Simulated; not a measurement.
# C8H6BF3Se (SMILES CC#CB1C=CC=C(C(F)(F)F)[Se]1): rPW86x+nonec/3-21G (sfX2C, density fitting with def2-universal-jkfit, accuracy low, exact exchange 0.25)

Aim: a geometry optimisation of C8H6BF3Se. 

The calculation is run with an electronic-structure code.

**1. The molecule**

The species is C8H6BF3Se (19 atoms), typed as a singlet with charge 0. SMILES: `CC#CB1C=CC=C(C(F)(F)F)[Se]1`. Geometry: a GFN2-xTB relaxation, a rough one for these elements and not checked as a minimum. The run starts from this shape.

Some bond lengths: C1–C2 1.443 Å, C2–C3 1.209 Å, C3–B4 1.501 Å, B4–C5 1.523 Å, C5–C6 1.360 Å, C6–C7 1.419 Å, C7–C8 1.357 Å, C8–C9 1.497 Å, C9–F10 1.342 Å, C9–F11 1.348 Å, C9–F12 1.342 Å, B4–Se13 1.927 Å, C8–Se13 1.864 Å, C1–H14 1.090 Å, C1–H15 1.090 Å, C1–H16 1.090 Å. Some angles: C1–C2–C3 179.8°, C2–C3–B4 179.1°, C3–B4–C5 122.2°, C3–B4–Se13 118.5°, C5–B4–Se13 119.3°, B4–C5–C6 125.5°, C5–C6–C7 125.0°, C6–C7–C8 125.4°, C7–C8–C9 118.9°, C7–C8–Se13 126.5°.

**2. A geometry optimisation at rPW86x+nonec/3-21G (sfX2C, density fitting with def2-universal-jkfit, accuracy low, exact exchange 0.25)**

run.yaml

```yaml
crystal:
  periodic: [false, false, false]
  atoms:
    - {symbol: C, position_ang: [-4.691370, 0.539980, 0.007390]}
    - {symbol: C, position_ang: [-3.265670, 0.318170, -0.005360]}
    - {symbol: C, position_ang: [-2.071410, 0.132400, -0.011400]}
    - {symbol: B, position_ang: [-0.592080, -0.120970, -0.016380]}
    - {symbol: C, position_ang: [-0.009070, -1.527790, -0.007130]}
    - {symbol: C, position_ang: [1.316260, -1.833670, -0.003080]}
    - {symbol: C, position_ang: [2.371230, -0.884390, -0.009600]}
    - {symbol: C, position_ang: [2.215590, 0.463920, -0.031270]}
    - {symbol: C, position_ang: [3.433200, 1.334320, 0.000980]}
    - {symbol: F, position_ang: [4.453100, 0.840000, -0.718430]}
    - {symbol: F, position_ang: [3.908390, 1.497310, 1.251970]}
    - {symbol: F, position_ang: [3.194080, 2.567540, -0.470330]}
    - {symbol: Se, position_ang: [0.600050, 1.392940, -0.033100]}
    - {symbol: H, position_ang: [-4.930800, 1.477850, -0.493630]}
    - {symbol: H, position_ang: [-5.044170, 0.591640, 1.037610]}
    - {symbol: H, position_ang: [-5.204180, -0.277700, -0.499210]}
    - {symbol: H, position_ang: [-0.692390, -2.369090, -0.000920]}
    - {symbol: H, position_ang: [1.626540, -2.871230, 0.006930]}
    - {symbol: H, position_ang: [3.382720, -1.271230, -0.005040]}
basis:
  gaussian:
    orbitals: 3-21G.json
    fitting: {mean_field: def2-universal-jkfit}
hamiltonian:
  xc:
    text: |
      parameter a = 0.25
      exchange = (1 - a)*rpw86_x + a*exact_x
      correlation = 0
  pseudopotentials: {relativity: scalar}
accuracy: low
relax: {}
output: {orbitals: {seedname: orbitals}}
```

The basis set 3-21G is read from a file made from the Basis Set Exchange's data (not shown).

The run is started by

```
$ dft run run.yaml --threads 8 --pin off --max-ram 17400MiB --events-out events.jsonl --progress --plain --runs-dir runs
```

Output:

```text
Warning: RAYON_NUM_THREADS=8 ignored (pool sized by the plan → 8); use --threads N
The last accepted step is kept in runs//last_step.txt (removed where the run ends without a failure and the disk answers)
Functional definition: unnamed
  parameter a = 0.25
  exchange = (1 - a)*rpw86_x + a*exact_x
  correlation = 0
1280 factors; integrals over basis functions are off by at most 5.7e-2 eV
mean field evaluation 1: about -82666.0479 eV, gradient 7.0e1 eV
mean field evaluation 2: about -82656.6741 eV, gradient 9.0e1 eV
mean field evaluation 4: about -82677.2490 eV, gradient 7.8e0 eV
mean field evaluation 8: about -82677.4106 eV, gradient 2.6e-1 eV
mean field evaluation 16: about -82677.4108 eV, gradient 9.2e-5 eV
mean field -82677.41077162 eV, -3038.3388050954 hartree, gradient 2.9e-5 eV, S^2 0.000000; 0 other end points of the search recorded, 0 dependent functions left out
the calculation of the forces begins
reference -82677.41085855 eV, -3038.3388082897 hartree; 60, 60 occupied and 83, 83 virtual orbitals, 1280 factors
relax step   1: F+E_penalty+E_count = -82677.41077162 eV  Δ(F+E_penalty+E_count) = +0.000e0 eV  max|allowed force component| = 2.580e0 eV/Å  Δτ_max = 0.0000 Å  (30 SCF iters, accepted)
these checks for a lower state are left out or cut short: starts, cluster_reference, orbital_swaps, neighbouring_geometries, increment
1280 factors; integrals over basis functions are off by at most 6.1e-2 eV
mean field -82677.80265567 eV, -3038.3532065686 hartree, gradient 1.6e-5 eV, S^2 0.000000; 0 other end points of the search recorded, 0 dependent functions left out
the calculation of the forces begins
reference -82677.80274396 eV, -3038.3532098131 hartree; 60, 60 occupied and 83, 83 virtual orbitals, 1280 factors
relax step   2: F+E_penalty+E_count = -82677.80265567 eV  Δ(F+E_penalty+E_count) = -3.919e-1 eV  max|allowed force component| = 9.125e-1 eV/Å  Δτ_max = 0.1110 Å  (34 SCF iters, accepted)
these checks for a lower state are left out or cut short: starts, cluster_reference, orbital_swaps, neighbouring_geometries, increment
1280 factors; integrals over basis functions are off by at most 6.3e-2 eV
mean field evaluation 32: about -82677.8576 eV, gradient 2.4e-5 eV
mean field -82677.85758712 eV, -3038.3552252619 hartree, gradient 2.4e-5 eV, S^2 0.000000; 0 other end points of the search recorded, 0 dependent functions left out
the calculation of the forces begins
reference -82677.85767592 eV, -3038.3552285255 hartree; 60, 60 occupied and 83, 83 virtual orbitals, 1280 factors
relax step   3: F+E_penalty+E_count = -82677.85758712 eV  Δ(F+E_penalty+E_count) = -5.493e-2 eV  max|allowed force component| = 1.786e-1 eV/Å  Δτ_max = 0.0570 Å  (33 SCF iters, accepted)
these checks for a lower state are left out or cut short: starts, cluster_reference, orbital_swaps, neighbouring_geometries, increment
1280 factors; integrals over basis functions are off by at most 6.3e-2 eV
mean field -82677.86381574 eV, -3038.3554541594 hartree, gradient 1.2e-5 eV, S^2 0.000000; 0 other end points of the search recorded, 0 dependent functions left out
the calculation of the forces begins
reference -82677.86390482 eV, -3038.3554574333 hartree; 60, 60 occupied and 83, 83 virtual orbitals, 1280 factors
relax step   4: F+E_penalty+E_count = -82677.86381574 eV  Δ(F+E_penalty+E_count) = -6.229e-3 eV  max|allowed force component| = 1.370e-1 eV/Å  Δτ_max = 0.0480 Å  (32 SCF iters, accepted)
these checks for a lower state are left out or cut short: starts, cluster_reference, orbital_swaps, neighbouring_geometries, increment
1280 factors; integrals over basis functions are off by at most 6.2e-2 eV
mean field -82677.86697587 eV, -3038.3555702920 hartree, gradient 1.1e-5 eV, S^2 0.000000; 0 other end points of the search recorded, 0 dependent functions left out
the calculation of the forces begins
reference -82677.86706484 eV, -3038.3555735619 hartree; 60, 60 occupied and 83, 83 virtual orbitals, 1280 factors
relax step   5: F+E_penalty+E_count = -82677.86697587 eV  Δ(F+E_penalty+E_count) = -3.160e-3 eV  max|allowed force component| = 4.641e-2 eV/Å  Δτ_max = 0.0196 Å  (33 SCF iters, accepted)
these checks for a lower state are left out or cut short: starts, cluster_reference, orbital_swaps, neighbouring_geometries, increment
1280 factors; integrals over basis functions are off by at most 6.2e-2 eV
mean field -82677.86883660 eV, -3038.3556386726 hartree, gradient 1.1e-5 eV, S^2 0.000000; 0 other end points of the search recorded, 0 dependent functions left out
the calculation of the forces begins
reference -82677.86892547 eV, -3038.3556419385 hartree; 60, 60 occupied and 83, 83 virtual orbitals, 1280 factors
relax step   6: F+E_penalty+E_count = -82677.86883660 eV  Δ(F+E_penalty+E_count) = -1.861e-3 eV  max|allowed force component| = 3.487e-2 eV/Å  Δτ_max = 0.0353 Å  (32 SCF iters, accepted)
these checks for a lower state are left out or cut short: starts, cluster_reference, orbital_swaps, neighbouring_geometries, increment
1280 factors; integrals over basis functions are off by at most 6.2e-2 eV
mean field -82677.87157210 eV, -3038.3557392007 hartree, gradient 1.0e-5 eV, S^2 0.000000; 0 other end points of the search recorded, 0 dependent functions left out
the calculation of the forces begins
reference -82677.87166076 eV, -3038.3557424588 hartree; 60, 60 occupied and 83, 83 virtual orbitals, 1280 factors
relax step   7: F+E_penalty+E_count = -82677.87157210 eV  Δ(F+E_penalty+E_count) = -2.736e-3 eV  max|allowed force component| = 2.344e-1 eV/Å  Δτ_max = 0.1357 Å  (33 SCF iters, accepted)
these checks for a lower state are left out or cut short: starts, cluster_reference, orbital_swaps, neighbouring_geometries, increment
1280 factors; integrals over basis functions are off by at most 6.2e-2 eV
mean field evaluation 64: about -82677.8738 eV, gradient 2.3e-5 eV
mean field -82677.87378230 eV, -3038.3558204237 hartree, gradient 1.0e-5 eV, S^2 0.000000; 0 other end points of the search recorded, 0 dependent functions left out
the calculation of the forces begins
reference -82677.87387094 eV, -3038.3558236812 hartree; 60, 60 occupied and 83, 83 virtual orbitals, 1280 factors
relax step   8: F+E_penalty+E_count = -82677.87378230 eV  Δ(F+E_penalty+E_count) = -2.210e-3 eV  max|allowed force component| = 1.242e-1 eV/Å  Δτ_max = 0.0074 Å  (35 SCF iters, accepted)
these checks for a lower state are left out or cut short: starts, cluster_reference, orbital_swaps, neighbouring_geometries, increment
1280 factors; integrals over basis functions are off by at most 6.2e-2 eV
mean field -82677.87623527 eV, -3038.3559105690 hartree, gradient 1.1e-5 eV, S^2 0.000000; 0 other end points of the search recorded, 0 dependent functions left out
the calculation of the forces begins
reference -82677.87632385 eV, -3038.3559138242 hartree; 60, 60 occupied and 83, 83 virtual orbitals, 1280 factors
relax step   9: F+E_penalty+E_count = -82677.87623527 eV  Δ(F+E_penalty+E_count) = -2.453e-3 eV  max|allowed force component| = 4.137e-2 eV/Å  Δτ_max = 0.0574 Å  (32 SCF iters, accepted)
these checks for a lower state are left out or cut short: starts, cluster_reference, orbital_swaps, neighbouring_geometries, increment
1280 factors; integrals over basis functions are off by at most 6.2e-2 eV
mean field -82677.87711958 eV, -3038.3559430668 hartree, gradient 1.8e-5 eV, S^2 0.000000; 0 other end points of the search recorded, 0 dependent functions left out
the calculation of the forces begins
reference -82677.87720791 eV, -3038.3559463127 hartree; 60, 60 occupied and 83, 83 virtual orbitals, 1280 factors
relax step  10: F+E_penalty+E_count = -82677.87711958 eV  Δ(F+E_penalty+E_count) = -8.843e-4 eV  max|allowed force component| = 1.480e-1 eV/Å  Δτ_max = 0.1043 Å  (31 SCF iters, accepted)
these checks for a lower state are left out or cut short: starts, cluster_reference, orbital_swaps, neighbouring_geometries, increment
1280 factors; integrals over basis functions are off by at most 6.2e-2 eV
mean field -82677.87781391 eV, -3038.3559685827 hartree, gradient 2.5e-5 eV, S^2 0.000000; 0 other end points of the search recorded, 0 dependent functions left out
the calculation of the forces begins
reference -82677.87790203 eV, -3038.3559718212 hartree; 60, 60 occupied and 83, 83 virtual orbitals, 1280 factors
relax step  11: F+E_penalty+E_count = -82677.87781391 eV  Δ(F+E_penalty+E_count) = -6.943e-4 eV  max|allowed force component| = 8.631e-2 eV/Å  Δτ_max = 0.0373 Å  (30 SCF iters, accepted)
these checks for a lower state are left out or cut short: starts, cluster_reference, orbital_swaps, neighbouring_geometries, increment
1280 factors; integrals over basis functions are off by at most 6.2e-2 eV
mean field -82677.87847948 eV, -3038.3559930421 hartree, gradient 9.6e-6 eV, S^2 0.000000; 0 other end points of the search recorded, 0 dependent functions left out
the calculation of the forces begins
reference -82677.87856759 eV, -3038.3559962799 hartree; 60, 60 occupied and 83, 83 virtual orbitals, 1280 factors
relax step  12: F+E_penalty+E_count = -82677.87847948 eV  Δ(F+E_penalty+E_count) = -6.656e-4 eV  max|allowed force component| = 3.815e-2 eV/Å  Δτ_max = 0.0057 Å  (35 SCF iters, accepted)
these checks for a lower state are left out or cut short: starts, cluster_reference, orbital_swaps, neighbouring_geometries, increment
1280 factors; integrals over basis functions are off by at most 6.2e-2 eV
mean field evaluation 96: about -82677.8703 eV, gradient 1.1e0 eV
mean field -82677.87870254 eV, -3038.3560012394 hartree, gradient 9.5e-6 eV, S^2 0.000000; 0 other end points of the search recorded, 0 dependent functions left out
the calculation of the forces begins
reference -82677.87879055 eV, -3038.3560044736 hartree; 60, 60 occupied and 83, 83 virtual orbitals, 1280 factors
relax step  13: F+E_penalty+E_count = -82677.87870254 eV  Δ(F+E_penalty+E_count) = -2.231e-4 eV  max|allowed force component| = 1.715e-2 eV/Å  Δτ_max = 0.0175 Å  (33 SCF iters, accepted)
these checks for a lower state are left out or cut short: starts, cluster_reference, orbital_swaps, neighbouring_geometries, increment
1280 factors; integrals over basis functions are off by at most 6.2e-2 eV
mean field -82677.87888297 eV, -3038.3560078700 hartree, gradient 2.6e-5 eV, S^2 0.000000; 0 other end points of the search recorded, 0 dependent functions left out
the calculation of the forces begins
reference -82677.87897080 eV, -3038.3560110976 hartree; 60, 60 occupied and 83, 83 virtual orbitals, 1280 factors
relax step  14: F+E_penalty+E_count = -82677.87888297 eV  Δ(F+E_penalty+E_count) = -1.804e-4 eV  max|allowed force component| = 1.452e-2 eV/Å  Δτ_max = 0.0319 Å  (31 SCF iters, accepted)
these checks for a lower state are left out or cut short: starts, cluster_reference, orbital_swaps, neighbouring_geometries, increment
1280 factors; integrals over basis functions are off by at most 6.2e-2 eV
mean field -82677.87895616 eV, -3038.3560105596 hartree, gradient 9.3e-6 eV, S^2 0.000000; 0 other end points of the search recorded, 0 dependent functions left out
the calculation of the forces begins
reference -82677.87904385 eV, -3038.3560137824 hartree; 60, 60 occupied and 83, 83 virtual orbitals, 1280 factors
relax step  15: F+E_penalty+E_count = -82677.87895616 eV  Δ(F+E_penalty+E_count) = -7.319e-5 eV  max|allowed force component| = 1.510e-2 eV/Å  Δτ_max = 0.0251 Å  (33 SCF iters, accepted)
these checks for a lower state are left out or cut short: starts, cluster_reference, orbital_swaps, neighbouring_geometries, increment
1280 factors; integrals over basis functions are off by at most 6.2e-2 eV
mean field -82677.87899190 eV, -3038.3560118730 hartree, gradient 9.3e-6 eV, S^2 0.000000; 0 other end points of the search recorded, 0 dependent functions left out
the calculation of the forces begins
reference -82677.87907952 eV, -3038.3560150930 hartree; 60, 60 occupied and 83, 83 virtual orbitals, 1280 factors
relax step  16: F+E_penalty+E_count = -82677.87899190 eV  Δ(F+E_penalty+E_count) = -3.574e-5 eV  max|allowed force component| = 1.283e-2 eV/Å  Δτ_max = 0.0143 Å  (33 SCF iters, accepted)
these checks for a lower state are left out or cut short: starts, cluster_reference, orbital_swaps, neighbouring_geometries, increment
1280 factors; integrals over basis functions are off by at most 6.2e-2 eV
mean field evaluation 128: about -82677.8790 eV, gradient 1.3e-4 eV
mean field -82677.87901291 eV, -3038.3560126453 hartree, gradient 9.3e-6 eV, S^2 0.000000; 0 other end points of the search recorded, 0 dependent functions left out
the calculation of the forces begins
reference -82677.87910049 eV, -3038.3560158637 hartree; 60, 60 occupied and 83, 83 virtual orbitals, 1280 factors
relax step  17: F+E_penalty+E_count = -82677.87901291 eV  Δ(F+E_penalty+E_count) = -2.101e-5 eV  max|allowed force component| = 4.981e-3 eV/Å  Δτ_max = 0.0084 Å  (33 SCF iters, accepted)
1280 factors; integrals over basis functions are off by at most 6.2e-2 eV
mean field -82677.87901291 eV, -3038.3560126453 hartree, gradient 9.3e-6 eV, S^2 0.000000; 1 other end points of the search recorded, 0 dependent functions left out
the calculation of the forces begins
reference -82677.87910049 eV, -3038.3560158637 hartree; 60, 60 occupied and 83, 83 virtual orbitals, 1280 factors
Total energy: -82677.87910049 eV, -3038.3560158637 hartree
Relativity: scalar
Atom 0 at    -4.776462     0.601426     0.056223 Å, force     0.003474    -0.000312    -0.001033 eV/Å
Atom 1 at    -3.319161     0.312402     0.026044 Å, force    -0.003267    -0.001157     0.000102 eV/Å
Atom 2 at    -2.121702     0.058626     0.004134 Å, force     0.000298     0.002101     0.003391 eV/Å
Atom 3 at    -0.630224    -0.225390    -0.018213 Å, force     0.001702     0.001498    -0.001141 eV/Å
Atom 4 at     0.014030    -1.621145    -0.061819 Å, force    -0.000174    -0.001405    -0.002752 eV/Å
Atom 5 at     1.371839    -1.879345    -0.089114 Å, force     0.001122     0.000901     0.001196 eV/Å
Atom 6 at     2.433624    -0.886413    -0.069195 Å, force    -0.001948    -0.001256     0.002319 eV/Å
Atom 7 at     2.267446     0.465457    -0.024085 Å, force     0.000076    -0.001655    -0.001019 eV/Å
Atom 8 at     3.479092     1.372048     0.046727 Å, force     0.004446     0.004265    -0.000376 eV/Å
Atom 9 at     4.656465     0.690835    -0.277077 Å, force    -0.004890     0.003417     0.001364 eV/Å
Atom 10 at     3.649868     1.911839     1.326647 Å, force    -0.000399    -0.001695    -0.004880 eV/Å
Atom 11 at     3.351898     2.459265    -0.824233 Å, force     0.001355    -0.004981     0.004034 eV/Å
Atom 12 at     0.582450     1.380078    -0.005946 Å, force    -0.000950    -0.002275     0.000021 eV/Å
Atom 13 at    -4.999249     1.554238    -0.457800 Å, force    -0.000130     0.000065    -0.000125 eV/Å
Atom 14 at    -5.130200     0.683907     1.100859 Å, force    -0.000461     0.000097    -0.000243 eV/Å
Atom 15 at    -5.347908    -0.205165    -0.438183 Å, force    -0.000237    -0.000218    -0.000071 eV/Å
Atom 16 at    -0.652120    -2.494437    -0.076757 Å, force     0.000695     0.001359     0.001245 eV/Å
Atom 17 at     1.711146    -2.920022    -0.125834 Å, force    -0.000502     0.000293    -0.000863 eV/Å
Atom 18 at     3.459188    -1.258203    -0.092379 Å, force    -0.000210     0.000958    -0.001170 eV/Å
Dipole moment:    -0.553811    -0.407852    -0.020988 e Å
```

Run time: 23 s. Hardware: 8 threads of Intel Xeon 6975P-C (Granite Rapids), shared host; peak memory 0.8 GiB.

Steps, from the record of the run:

| step | energy from the first frame kept (eV) | largest force (eV/Å) |
| --- | --- | --- |
| 1 | 0.0000 | 2.8888 |
| 2 | -0.3919 | 1.0392 |
| 3 | -0.4468 | 0.2213 |
| 4 | -0.4530 | 0.1381 |
| 5 | -0.4562 | 0.0513 |
| 6 | -0.4581 | 0.0437 |
| 7 | -0.4608 | 0.2453 |
| 8 | -0.4630 | 0.1351 |
| 9 | -0.4655 | 0.0463 |
| 10 | -0.4663 | 0.1518 |
| 11 | -0.4670 | 0.0879 |
| 12 | -0.4677 | 0.0390 |
| 13 | -0.4679 | 0.0176 |
| 14 | -0.4681 | 0.0149 |
| 15 | -0.4682 | 0.0194 |
| 16 | -0.4682 | 0.0169 |
| 17 | -0.4682 | 0.0066 |

After the run. Some bond lengths: C1–C2 1.486 Å, C2–C3 1.224 Å, C3–B4 1.518 Å, B4–C5 1.538 Å, C5–C6 1.382 Å, C6–C7 1.454 Å, C7–C8 1.363 Å, C8–C9 1.515 Å, C9–F10 1.398 Å, C9–F11 1.400 Å, C9–F12 1.399 Å, B4–Se13 2.012 Å, C8–Se13 1.917 Å, C1–H14 1.105 Å, C1–H15 1.106 Å, C1–H16 1.105 Å. Some angles: C1–C2–C3 179.2°, C2–C3–B4 178.8°, C3–B4–C5 125.6°, C3–B4–Se13 116.3°, C5–B4–Se13 118.2°, B4–C5–C6 125.6°, C5–C6–C7 126.1°, C6–C7–C8 126.1°, C7–C8–C9 119.8°, C7–C8–Se13 125.5°.

**3. Outcome**

At rPW86x+nonec/3-21G (sfX2C, density fitting with def2-universal-jkfit, accuracy low, exact exchange 0.25):

| quantity | value |
| --- | --- |
| total energy at the end | -3038.35602 Eh |
| dipole moment | 3.31 D |
| HOMO energy | -5.75 eV |
| LUMO energy | -1.15 eV |
| HOMO–LUMO gap | 4.60 eV |

In words: At the final geometry: Some bond lengths: C1–C2 1.486 Å, C2–C3 1.224 Å, C3–B4 1.518 Å, B4–C5 1.538 Å, C5–C6 1.382 Å, C6–C7 1.454 Å, C7–C8 1.363 Å, C8–C9 1.515 Å, C9–F10 1.398 Å, C9–F11 1.400 Å, C9–F12 1.399 Å, B4–Se13 2.012 Å, C8–Se13 1.917 Å, C1–H14 1.105 Å, C1–H15 1.106 Å, C1–H16 1.105 Å. Some angles: C1–C2–C3 179.2°, C2–C3–B4 178.8°, C3–B4–C5 125.6°, C3–B4–Se13 116.3°, C5–B4–Se13 118.2°, B4–C5–C6 125.6°, C5–C6–C7 126.1°, C6–C7–C8 126.1°, C7–C8–C9 119.8°, C7–C8–Se13 125.5°. The optimisation took 16 steps and changed the energy by -0.468 eV. Mulliken charges run from -0.56 on C1 to +0.84 on C9; they depend strongly on the basis. The accuracy setting is loose, so the last digits carry no meaning. The basis was contracted for non-relativistic atoms, which limits what the relativistic Hamiltonian can do in the core.
